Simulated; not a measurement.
# GaSiP: the cost of one run

Computed with an electronic-structure code (DFT PBE+D3(BJ), scalar-relativistic, plane waves, PAW, unless a step's input says otherwise).

3 further runs of the same task are left out: 3 set aside as unsound or not needed.

## 1. Starting point

The structure is trigonal, space group P3m1 (No. 156). The conventional cell has a = 3.881 Å, b = 3.881 Å, c = 28.000 Å, α = 90.00°, β = 90.00°, γ = 120.00°. Ga (site symmetry 3m) has 3 P at 2.28 Å as nearest neighbours. Around P (site symmetry 3m) lie 3 Ga at 2.28 Å.

Coordinates:

```
CELL_PARAMETERS angstrom
3.88121 0.00000 0.00000
-1.94060 3.36122 0.00000
0.00000 0.00000 28.00000
ATOMIC_POSITIONS crystal
Ga 0.33333 0.66667 0.50709
P 0.66667 0.33333 0.49291
```

This sheet was relaxed beforehand with the same method; its gap on the mesh is 1.76 eV.

## 4. The grid

Atoms count from 1 in the order of the input.

Si is moved over the surface cell; relaxed at each place: the height of the adsorbate's atoms; substrate rigid; the origin of the map has the adsorbate above Ga1.

- position of Si3 along the first surface vector, from above Ga1: 6 values from 0.000 to 0.833, periodic
- position of Si3 along the second surface vector, from above Ga1: 6 values from 0.000 to 0.833, periodic

Relaxed at each point: the height of the adsorbate's atoms; substrate rigid. Points are written as (first, second).

The two vectors of the plane (Å): (3.881, 0.000, 0.000); (-1.941, 3.361, 0.000).

(The set-up runs are not shown.)

## 5. Grid point (0/6, 0/6) of the map's two axes

The input, input.yaml:

```yaml
crystal:
  lattice:
    - [3.881207887, 0.0, 0.0]
    - [-1.9406039435, 3.3612246275, 0.0]
    - [0.0, 0.0, 15.8968054408]
  atoms:
    - { symbol: Ga, position: [0.3333333333, 0.6666666667, 0.2765842142] }
    - { symbol: P, position: [0.6666666667, 0.3333333333, 0.251622882] }
    - { symbol: Si, position: [0.3333333333, 0.6666666667, 0.4237836002], spin: 2.0 }
basis:
  ecutwfc: 420
kpoints:
  mp_grid: { grid: [9, 9, 1] }
hamiltonian:
  xc: pbe
  pseudopotentials: { kind: paw, paw: { folder: soft_1 } }
  dispersion: d3bj
scf:
  occupations: { method: gaussian, width: 0.05 }
output:
  forces: true
  eigenvalues: true
  populations: true
magnetization:
  spin_polarized: true
relax:
  adjacent_minimum: "off"
  f_tol: 0.025
  max_steps: 16
  constraints: [{ sites: [0, 1] }, { sites: [2], fix: xy }]
efield:
  axis: 3
  dipole_correction: true
  ramp_width: 0.04
```

Run with:

```
$ dft run input.yaml --threads 1 --pin off --max-ram 3072MiB --backend cpu --events-out ev --progress --plain --runs-dir out
```

What time and memory should one allow on 1 thread of AMD EPYC 9R45 (Zen 5), shared host?

About 15 s, with a peak of 0.49 GiB.
